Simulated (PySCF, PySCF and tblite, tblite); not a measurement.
# C₇H₈O: a scan of ring puckering, part 3 of 4

PySCF and tblite. Atoms count from 0. The steps go on from the part before.

## 15. Shieldings, coordinate held at 29.5: PBE0/pcSseg-1

What the job is given:

```
{"job": {"kind": "nmr", "xc": "PBE0", "basis": "pcSseg-1", "every": 1, "pop": false}, "charge": 0, "multiplicity": 1}
C     -2.991546    -0.724107     0.685855
C     -1.777086    -0.591559     0.163080
C     -0.749186     0.244002     0.741615
C      0.459934     0.407872     0.218789
C      1.708148     1.126832     0.673898
C      2.366941    -0.084927     0.039501
O      3.268952    -0.797161     0.363241
C      1.222810    -0.225233    -0.943196
H     -3.279786    -0.202822     1.583817
H     -3.738302    -1.355576     0.237603
H     -1.512486    -1.120709    -0.742157
H     -1.005048     0.770325     1.652564
H      1.863858     1.299165     1.737831
H      1.886646     2.044199     0.117549
H      1.304092     0.444705    -1.795425
H      0.960524    -1.227888    -1.275508
```

Standard output:

```text
coarse grid: 13648 points
cycle   1  E = -346.0628395570  dE =  1.393e+00  |g| = 7.927e-01  |ddm| = 3.776e+00
cycle   2  E = -345.6857616235  dE =  3.771e-01  |g| = 1.616e+00  |ddm| = 2.204e+00
cycle   3  E = -346.1864675587  dE = -5.007e-01  |g| = 1.855e-01  |ddm| = 1.647e+00
cycle   4  E = -346.1944743069  dE = -8.007e-03  |g| = 5.699e-02  |ddm| = 2.188e-01
cycle   5  E = -346.1950825729  dE = -6.083e-04  |g| = 2.839e-02  |ddm| = 7.364e-02
cycle   6  E = -346.1952756290  dE = -1.931e-04  |g| = 5.079e-03  |ddm| = 2.640e-02
cycle   7  E = -346.1952816917  dE = -6.063e-06  |g| = 1.437e-03  |ddm| = 5.511e-03
final grid: 132640 points
cycle   8  E = -346.2550767958  dE = -2.043e-05  |g| = 1.347e-02  |ddm| = 4.269e-02
cycle   9  E = -346.2549850470  dE =  9.175e-05  |g| = 2.590e-02  |ddm| = 2.945e-02
cycle  10  E = -346.2551122227  dE = -1.272e-04  |g| = 2.754e-03  |ddm| = 2.020e-02
cycle  11  E = -346.2551139481  dE = -1.725e-06  |g| = 4.334e-04  |ddm| = 2.497e-03
cycle  12  E = -346.2551139885  dE = -4.039e-08  |g| = 1.945e-04  |ddm| = 5.784e-04
cycle  13  E = -346.2551139981  dE = -9.612e-09  |g| = 2.787e-05  |ddm| = 2.232e-04
cycle  14  E = -346.2551139983  dE = -1.651e-10  |g| = 1.161e-05  |ddm| = 4.668e-05
converged SCF energy = -346.2551139983

GIAO shielding tensors (ppm)
atom      isotropic    diamagn.    paramagn.     s11        s22        s33       span
  0 C       62.168     252.763    -190.594    -44.593     69.537    161.562    206.155
  1 C       44.123     255.677    -211.555    -72.557     47.957    156.967    229.524
  2 C       55.368     253.027    -197.660    -42.232     62.089    146.246    188.478
  3 C       54.991     261.145    -206.154    -36.986     36.558    165.399    202.384
  4 C      130.513     252.617    -122.104     93.035    139.472    159.031     65.996
  5 C       -4.121     254.683    -258.805    -98.326    -14.416    100.378    198.705
  6 O     -247.629     394.406    -642.035   -740.636   -362.069    359.817   1100.453
  7 C      132.985     248.906    -115.921    101.855    139.463    157.636     55.781
  8 H       26.135      30.606      -4.470     23.108     25.449     29.849      6.741
  9 H       26.215      28.797      -2.582     23.709     25.365     29.571      5.862
 10 H       25.021      33.345      -8.324     21.933     23.481     29.650      7.717
 11 H       25.090      33.450      -8.361     22.860     23.466     28.943      6.082
 12 H       28.778      30.446      -1.668     24.857     27.561     33.917      9.059
 13 H       27.789      29.381      -1.592     25.304     26.941     31.121      5.817
 14 H       27.974      29.532      -1.558     25.446     27.177     31.299      5.853
 15 H       28.593      30.956      -2.363     24.253     28.219     33.306      9.052
```

Run time: 16 s. Hardware: 1 thread of Arm Neoverse V2, shared host; peak memory 0.83 GiB.

Key values: HOMO -6.84 eV, LUMO -1.47 eV; dipole 2.89 D.

## 16. Couplings, coordinate held at -36.5: B3LYP/6-31G*+pcJ-1

What the job is given:

```
{"job": {"kind": "j", "xc": "B3LYP", "basis": {"default": "6-31G*", "H": "pcJ-1"}, "nuclei": ["H"], "every": 2, "pop": false}, "charge": 0, "multiplicity": 1}
C     -3.071135    -0.295402     0.322833
C     -1.779147    -0.482226     0.070049
C     -0.726115     0.249575     0.734096
C      0.571386     0.051262     0.522372
C      1.826212     0.754658     0.980064
C      2.071379     0.581762    -0.506775
O      2.367773     1.343718    -1.379768
C      1.387949    -0.763408    -0.493896
H     -3.405560     0.420351     1.055950
H     -3.837571    -0.849640    -0.190397
H     -1.468086    -1.211334    -0.665514
H     -1.031185     0.989133     1.463940
H      2.456692     0.134716     1.609431
H      1.752496     1.764726     1.378120
H      0.916358    -1.108284    -1.410752
H      1.960791    -1.555553    -0.024433
```

Standard output:

```text
coarse grid: 13648 points
cycle   1  E = -346.5997705222  dE =  1.381e+00  |g| = 8.638e-01  |ddm| = 3.782e+00
cycle   2  E = -346.0821149567  dE =  5.177e-01  |g| = 1.821e+00  |ddm| = 2.527e+00
cycle   3  E = -346.7465545996  dE = -6.644e-01  |g| = 2.422e-01  |ddm| = 1.950e+00
cycle   4  E = -346.7608389686  dE = -1.428e-02  |g| = 6.702e-02  |ddm| = 3.035e-01
cycle   5  E = -346.7616480932  dE = -8.091e-04  |g| = 3.606e-02  |ddm| = 8.982e-02
cycle   6  E = -346.7619770115  dE = -3.289e-04  |g| = 6.955e-03  |ddm| = 3.722e-02
cycle   7  E = -346.7619892054  dE = -1.219e-05  |g| = 2.024e-03  |ddm| = 8.065e-03
cycle   8  E = -346.7619901930  dE = -9.876e-07  |g| = 4.806e-04  |ddm| = 2.680e-03
final grid: 132640 points
cycle   9  E = -346.6985146017  dE = -3.598e-05  |g| = 7.199e-03  |ddm| = 2.792e-02
cycle  10  E = -346.6984987210  dE =  1.588e-05  |g| = 1.134e-02  |ddm| = 1.609e-02
cycle  11  E = -346.6985263252  dE = -2.760e-05  |g| = 2.998e-03  |ddm| = 1.111e-02
cycle  12  E = -346.6985281733  dE = -1.848e-06  |g| = 2.045e-04  |ddm| = 2.587e-03
cycle  13  E = -346.6985281741  dE = -7.160e-10  |g| = 2.091e-04  |ddm| = 4.450e-04
cycle  14  E = -346.6985281859  dE = -1.180e-08  |g| = 2.541e-05  |ddm| = 2.210e-04
cycle  15  E = -346.6985281860  dE = -1.346e-10  |g| = 9.903e-06  |ddm| = 3.550e-05
converged SCF energy = -346.6985281860

Indirect spin-spin couplings (Hz)
  i      j    bonds     total        FC       PSO       DSO        SD
  8 H    9 H    2     -0.434     0.297     2.887    -3.619         -
  8 H   10 H    3     16.356    17.952     1.696    -3.291         -
  8 H   11 H    4     -0.519    -0.972    -0.957     1.410         -
  8 H   12 H    6     -2.614    -2.405     0.424    -0.633         -
  8 H   13 H    6     -0.576    -0.504     0.148    -0.220         -
  8 H   14 H    6     -0.570    -0.298     0.491    -0.763         -
  8 H   15 H    6     -2.172    -1.883     0.571    -0.860         -
  9 H   10 H    3     11.414    11.902     0.165    -0.653         -
  9 H   11 H    4     -1.568    -0.912     1.052    -1.708         -
  9 H   12 H    6     -2.807    -2.526     0.558    -0.839         -
  9 H   13 H    6     -0.809    -0.548     0.530    -0.791         -
  9 H   14 H    6     -0.447    -0.354     0.153    -0.246         -
  9 H   15 H    6     -2.212    -1.985     0.465    -0.693         -
 10 H   11 H    3     10.174    11.267     1.825    -2.918         -
 10 H   12 H    5      0.948     1.204     0.630    -0.887         -
 10 H   14 H    5      0.805     0.039    -1.605     2.371         -
 10 H   15 H    5      0.956     0.918     0.028     0.009         -
 11 H   12 H    4     -3.923    -3.629     0.589    -0.882         -
 11 H   13 H    4     -0.781    -1.031    -0.573     0.823         -
 11 H   14 H    4     -2.171    -1.567     1.027    -1.631         -
 11 H   15 H    4     -4.135    -3.601     1.073    -1.607         -
 12 H   13 H    2    -13.991   -13.620     2.082    -2.453         -
 12 H   14 H    4     -1.224    -0.563     1.393    -2.054         -
 12 H   15 H    4     -2.979    -3.438    -0.914     1.372         -
 13 H   14 H    4      9.021     9.686     1.528    -2.192         -
 13 H   15 H    4     -1.275    -0.608     1.406    -2.073         -
 14 H   15 H    2    -13.268   -12.900     2.057    -2.425         -
```

Run time: 22 s. Hardware: 1 thread of Arm Neoverse V2, shared host; peak memory 0.87 GiB.

Key values: HOMO -6.36 eV, LUMO -1.49 eV; dipole 2.94 D.

## 17. Couplings, coordinate held at -7.6: B3LYP/6-31G*+pcJ-1

What the job is given:

```
{"job": {"kind": "j", "xc": "B3LYP", "basis": {"default": "6-31G*", "H": "pcJ-1"}, "nuclei": ["H"], "every": 2, "pop": false}, "charge": 0, "multiplicity": 1}
C     -3.094116    -0.500304     0.508125
C     -1.826063    -0.516485     0.112026
C     -0.782879     0.261885     0.742179
C      0.494296     0.214725     0.382385
C      1.732300     0.934282     0.858280
C      2.453659     0.328995    -0.333864
O      3.524182     0.505238    -0.833872
C      1.257227    -0.539754    -0.681629
H     -3.417424     0.105463     1.338736
H     -3.851628    -1.089877     0.021847
H     -1.523571    -1.135052    -0.722252
H     -1.084770     0.914153     1.551664
H      2.119197     0.583698     1.815663
H      1.696265     2.023396     0.886195
H      0.897580    -0.460014    -1.707447
H      1.417935    -1.594861    -0.457368
```

Standard output:

```text
coarse grid: 13648 points
cycle   1  E = -346.6173022755  dE =  1.320e+00  |g| = 8.612e-01  |ddm| = 3.801e+00
cycle   2  E = -346.1156417363  dE =  5.017e-01  |g| = 1.796e+00  |ddm| = 2.496e+00
cycle   3  E = -346.7637135191  dE = -6.481e-01  |g| = 2.541e-01  |ddm| = 1.916e+00
cycle   4  E = -346.7793546101  dE = -1.564e-02  |g| = 7.021e-02  |ddm| = 3.222e-01
cycle   5  E = -346.7801174618  dE = -7.629e-04  |g| = 4.472e-02  |ddm| = 9.955e-02
cycle   6  E = -346.7806372018  dE = -5.197e-04  |g| = 5.610e-03  |ddm| = 4.214e-02
cycle   7  E = -346.7806442178  dE = -7.016e-06  |g| = 1.975e-03  |ddm| = 6.010e-03
final grid: 132640 points
cycle   8  E = -346.7168771176  dE = -3.198e-05  |g| = 8.043e-03  |ddm| = 3.257e-02
cycle   9  E = -346.7168502275  dE =  2.689e-05  |g| = 1.399e-02  |ddm| = 1.815e-02
cycle  10  E = -346.7168913327  dE = -4.111e-05  |g| = 2.889e-03  |ddm| = 1.269e-02
cycle  11  E = -346.7168930762  dE = -1.743e-06  |g| = 3.249e-04  |ddm| = 2.429e-03
cycle  12  E = -346.7168930923  dE = -1.605e-08  |g| = 2.244e-04  |ddm| = 5.322e-04
cycle  13  E = -346.7168931063  dE = -1.397e-08  |g| = 3.172e-05  |ddm| = 2.384e-04
cycle  14  E = -346.7168931065  dE = -2.354e-10  |g| = 8.725e-06  |ddm| = 3.636e-05
converged SCF energy = -346.7168931065

Indirect spin-spin couplings (Hz)
  i      j    bonds     total        FC       PSO       DSO        SD
  8 H    9 H    2     -0.321     0.398     2.899    -3.618         -
  8 H   10 H    3     16.300    17.901     1.700    -3.300         -
  8 H   11 H    4     -0.516    -0.966    -0.942     1.391         -
  8 H   12 H    6     -2.259    -2.126     0.263    -0.395         -
  8 H   13 H    6     -1.687    -1.580     0.215    -0.322         -
  8 H   14 H    6     -1.543    -1.272     0.503    -0.774         -
  8 H   15 H    6     -2.050    -1.786     0.495    -0.759         -
  9 H   10 H    3     11.365    11.862     0.166    -0.663         -
  9 H   11 H    4     -1.568    -0.908     1.056    -1.717         -
  9 H   12 H    6     -2.515    -2.251     0.521    -0.785         -
  9 H   13 H    6     -1.942    -1.681     0.521    -0.781         -
  9 H   14 H    6     -1.497    -1.374     0.233    -0.356         -
  9 H   15 H    6     -2.057    -1.901     0.307    -0.462         -
 10 H   11 H    3     10.083    11.179     1.835    -2.931         -
 10 H   12 H    5      0.804     1.098     0.660    -0.954         -
 10 H   13 H    5      0.500     0.813     0.683    -0.996         -
 10 H   14 H    5      1.214     0.634    -1.165     1.744         -
 10 H   15 H    5      1.371     1.013    -0.658     1.016         -
 11 H   12 H    4     -3.360    -3.333     0.043    -0.070         -
 11 H   13 H    4     -2.417    -2.518    -0.243     0.344         -
 11 H   14 H    4     -3.566    -2.990     1.013    -1.590         -
 11 H   15 H    4     -4.269    -3.723     1.011    -1.557         -
 12 H   13 H    2    -26.907   -26.699     1.992    -2.200         -
 12 H   14 H    4     -9.353    -8.585     1.517    -2.285         -
 12 H   15 H    4     -1.554    -1.345     0.383    -0.592         -
 13 H   14 H    4      4.146     4.622     0.964    -1.440         -
 13 H   15 H    4     -9.359    -8.589     1.520    -2.290         -
 14 H   15 H    2    -26.129   -25.948     1.945    -2.126         -
```

Wall time 22 s (1 thread of Arm Neoverse V2, shared host); peak memory 0.87 GiB.

In short: HOMO -6.23 eV, LUMO -1.21 eV; dipole 2.37 D.

## 18. Couplings, coordinate held at 22.3: B3LYP/6-31G*+pcJ-1

What the job is given:

```
{"job": {"kind": "j", "xc": "B3LYP", "basis": {"default": "6-31G*", "H": "pcJ-1"}, "nuclei": ["H"], "every": 2, "pop": false}, "charge": 0, "multiplicity": 1}
C     -3.031450    -0.666439     0.643539
C     -1.791583    -0.596442     0.171203
C     -0.762524     0.234112     0.756830
C      0.462419     0.358354     0.262200
C      1.705126     1.084536     0.720001
C      2.441851    -0.005988    -0.038453
O      3.494407    -0.550502     0.104590
C      1.216482    -0.285222    -0.889066
H     -3.339856    -0.094248     1.503346
H     -3.779614    -1.292552     0.189443
H     -1.504937    -1.174494    -0.697044
H     -1.030468     0.783319     1.650485
H      1.896457     1.177416     1.788591
H      1.818927     2.059722     0.248073
H      1.191445     0.322176    -1.792505
H      1.011574    -1.323405    -1.146468
```

Standard output:

```text
coarse grid: 13648 points
cycle   1  E = -346.6127479396  dE =  1.335e+00  |g| = 8.620e-01  |ddm| = 3.780e+00
cycle   2  E = -346.1080199124  dE =  5.047e-01  |g| = 1.803e+00  |ddm| = 2.462e+00
cycle   3  E = -346.7594778449  dE = -6.515e-01  |g| = 2.504e-01  |ddm| = 1.893e+00
cycle   4  E = -346.7746765704  dE = -1.520e-02  |g| = 7.008e-02  |ddm| = 3.180e-01
cycle   5  E = -346.7754709077  dE = -7.943e-04  |g| = 4.292e-02  |ddm| = 9.926e-02
cycle   6  E = -346.7759453468  dE = -4.744e-04  |g| = 5.874e-03  |ddm| = 4.112e-02
cycle   7  E = -346.7759533358  dE = -7.989e-06  |g| = 1.969e-03  |ddm| = 6.485e-03
final grid: 132640 points
cycle   8  E = -346.7122996760  dE = -3.449e-05  |g| = 8.182e-03  |ddm| = 3.427e-02
cycle   9  E = -346.7122711579  dE =  2.852e-05  |g| = 1.433e-02  |ddm| = 1.867e-02
cycle  10  E = -346.7123143489  dE = -4.319e-05  |g| = 2.899e-03  |ddm| = 1.293e-02
cycle  11  E = -346.7123161246  dE = -1.776e-06  |g| = 3.263e-04  |ddm| = 2.473e-03
cycle  12  E = -346.7123161405  dE = -1.595e-08  |g| = 2.287e-04  |ddm| = 5.317e-04
cycle  13  E = -346.7123161550  dE = -1.443e-08  |g| = 3.166e-05  |ddm| = 2.450e-04
cycle  14  E = -346.7123161552  dE = -2.365e-10  |g| = 8.727e-06  |ddm| = 4.142e-05
converged SCF energy = -346.7123161552

Indirect spin-spin couplings (Hz)
  i      j    bonds     total        FC       PSO       DSO        SD
  8 H    9 H    2     -0.244     0.481     2.898    -3.623         -
  8 H   10 H    3     16.307    17.906     1.699    -3.298         -
  8 H   11 H    4     -0.499    -0.951    -0.950     1.402         -
  8 H   12 H    6     -1.056    -0.971     0.171    -0.256         -
  8 H   13 H    6     -2.568    -2.398     0.340    -0.511         -
  8 H   14 H    6     -2.264    -1.992     0.523    -0.795         -
  8 H   15 H    6     -0.998    -0.726     0.497    -0.770         -
  9 H   10 H    3     11.371    11.866     0.166    -0.662         -
  9 H   11 H    4     -1.548    -0.889     1.055    -1.714         -
  9 H   12 H    6     -1.301    -1.041     0.523    -0.783         -
  9 H   13 H    6     -2.800    -2.531     0.533    -0.803         -
  9 H   14 H    6     -2.293    -2.100     0.391    -0.584         -
  9 H   15 H    6     -0.906    -0.802     0.183    -0.287         -
 10 H   11 H    3     10.056    11.148     1.833    -2.926         -
 10 H   12 H    5      0.177     0.511     0.723    -1.058         -
 10 H   13 H    5      0.968     1.236     0.632    -0.901         -
 10 H   14 H    5      1.224     1.050    -0.256     0.430         -
 10 H   15 H    5      0.977     0.275    -1.454     2.156         -
 11 H   12 H    4     -1.478    -1.670    -0.449     0.641         -
 11 H   13 H    4     -3.883    -3.714     0.344    -0.513         -
 11 H   14 H    4     -4.502    -3.971     1.032    -1.563         -
 11 H   15 H    4     -2.783    -2.188     1.020    -1.615         -
 12 H   13 H    2    -21.453   -21.172     2.018    -2.298         -
 12 H   14 H    4     -5.184    -4.461     1.467    -2.190         -
 12 H   15 H    4      8.057     8.664     1.329    -1.936         -
 13 H   14 H    4     -4.067    -4.212    -0.298     0.444         -
 13 H   15 H    4     -5.172    -4.454     1.459    -2.177         -
 14 H   15 H    2    -20.904   -20.648     1.976    -2.232         -
```

Wall time 22 s (1 thread of Arm Neoverse V2, shared host); peak memory 0.87 GiB.

Key values: HOMO -6.28 eV, LUMO -1.26 eV; dipole 2.59 D.

## 19. Couplings, coordinate held at -22.3: B3LYP/6-31G*+pcJ-1

What the job is given:

```
{"job": {"kind": "j", "xc": "B3LYP", "basis": {"default": "6-31G*", "H": "pcJ-1"}, "nuclei": ["H"], "every": 2, "pop": false}, "charge": 0, "multiplicity": 1}
C     -3.102651    -0.393389     0.411895
C     -1.816759    -0.509691     0.098504
C     -0.766918     0.246958     0.744108
C      0.522349     0.126228     0.454145
C      1.768024     0.840424     0.922299
C      2.308086     0.487191    -0.452176
O      3.075037     1.010700    -1.202248
C      1.313072    -0.650857    -0.584788
H     -3.437606     0.282155     1.181893
H     -3.864183    -0.967372    -0.086601
H     -1.506117    -1.198522    -0.675364
H     -1.073950     0.947736     1.510098
H      2.284422     0.301460     1.715464
H      1.704771     1.895159     1.186797
H      0.876387    -0.820957    -1.567568
H      1.704500    -1.590103    -0.197401
```

Standard output:

```text
coarse grid: 13648 points
cycle   1  E = -346.6126483975  dE =  1.336e+00  |g| = 8.621e-01  |ddm| = 3.779e+00
cycle   2  E = -346.1077868407  dE =  5.049e-01  |g| = 1.803e+00  |ddm| = 2.464e+00
cycle   3  E = -346.7594029425  dE = -6.516e-01  |g| = 2.504e-01  |ddm| = 1.894e+00
cycle   4  E = -346.7746077997  dE = -1.520e-02  |g| = 7.012e-02  |ddm| = 3.179e-01
cycle   5  E = -346.7754026955  dE = -7.949e-04  |g| = 4.298e-02  |ddm| = 9.934e-02
cycle   6  E = -346.7758787450  dE = -4.760e-04  |g| = 5.882e-03  |ddm| = 4.118e-02
cycle   7  E = -346.7758867647  dE = -8.020e-06  |g| = 1.967e-03  |ddm| = 6.500e-03
final grid: 132640 points
cycle   8  E = -346.7123242274  dE = -3.280e-05  |g| = 8.123e-03  |ddm| = 3.101e-02
cycle   9  E = -346.7122970704  dE =  2.716e-05  |g| = 1.410e-02  |ddm| = 1.825e-02
cycle  10  E = -346.7123387195  dE = -4.165e-05  |g| = 2.905e-03  |ddm| = 1.273e-02
cycle  11  E = -346.7123404947  dE = -1.775e-06  |g| = 3.251e-04  |ddm| = 2.476e-03
cycle  12  E = -346.7123405112  dE = -1.649e-08  |g| = 2.216e-04  |ddm| = 5.295e-04
cycle  13  E = -346.7123405247  dE = -1.355e-08  |g| = 3.088e-05  |ddm| = 2.383e-04
cycle  14  E = -346.7123405249  dE = -2.235e-10  |g| = 8.172e-06  |ddm| = 3.941e-05
converged SCF energy = -346.7123405249

Indirect spin-spin couplings (Hz)
  i      j    bonds     total        FC       PSO       DSO        SD
  8 H    9 H    2     -0.327     0.396     2.897    -3.619         -
  8 H   10 H    3     16.296    17.896     1.700    -3.300         -
  8 H   11 H    4     -0.494    -0.944    -0.947     1.397         -
  8 H   12 H    6     -2.587    -2.413     0.350    -0.525         -
  8 H   13 H    6     -1.047    -0.965     0.166    -0.248         -
  8 H   14 H    6     -0.994    -0.724     0.490    -0.760         -
  8 H   15 H    6     -2.270    -1.995     0.534    -0.810         -
  9 H   10 H    3     11.403    11.897     0.161    -0.655         -
  9 H   11 H    4     -1.545    -0.886     1.055    -1.715         -
  9 H   12 H    6     -2.820    -2.550     0.535    -0.806         -
  9 H   13 H    6     -1.294    -1.035     0.522    -0.781         -
  9 H   14 H    6     -0.907    -0.804     0.179    -0.283         -
  9 H   15 H    6     -2.297    -2.102     0.395    -0.589         -
 10 H   11 H    3     10.098    11.191     1.834    -2.927         -
 10 H   12 H    5      0.959     1.223     0.623    -0.887         -
 10 H   13 H    5      0.166     0.504     0.729    -1.067         -
 10 H   14 H    5      0.992     0.299    -1.430     2.123         -
 10 H   15 H    5      1.208     1.029    -0.271     0.451         -
 11 H   12 H    4     -3.878    -3.706     0.352    -0.525         -
 11 H   13 H    4     -1.467    -1.661    -0.454     0.649         -
 11 H   14 H    4     -2.773    -2.180     1.017    -1.610         -
 11 H   15 H    4     -4.491    -3.957     1.038    -1.572         -
 12 H   13 H    2    -21.433   -21.153     2.018    -2.298         -
 12 H   14 H    4     -5.149    -4.431     1.461    -2.179         -
 12 H   15 H    4     -4.082    -4.228    -0.297     0.444         -
 13 H   14 H    4      8.060     8.668     1.331    -1.939         -
 13 H   15 H    4     -5.167    -4.444     1.468    -2.191         -
 14 H   15 H    2    -20.939   -20.684     1.976    -2.231         -
```

Wall time 22 s (1 thread of Arm Neoverse V2, shared host); peak memory 0.87 GiB.

In short: HOMO -6.28 eV, LUMO -1.27 eV; dipole 2.59 D.

(Continued in part 4 of 4.)
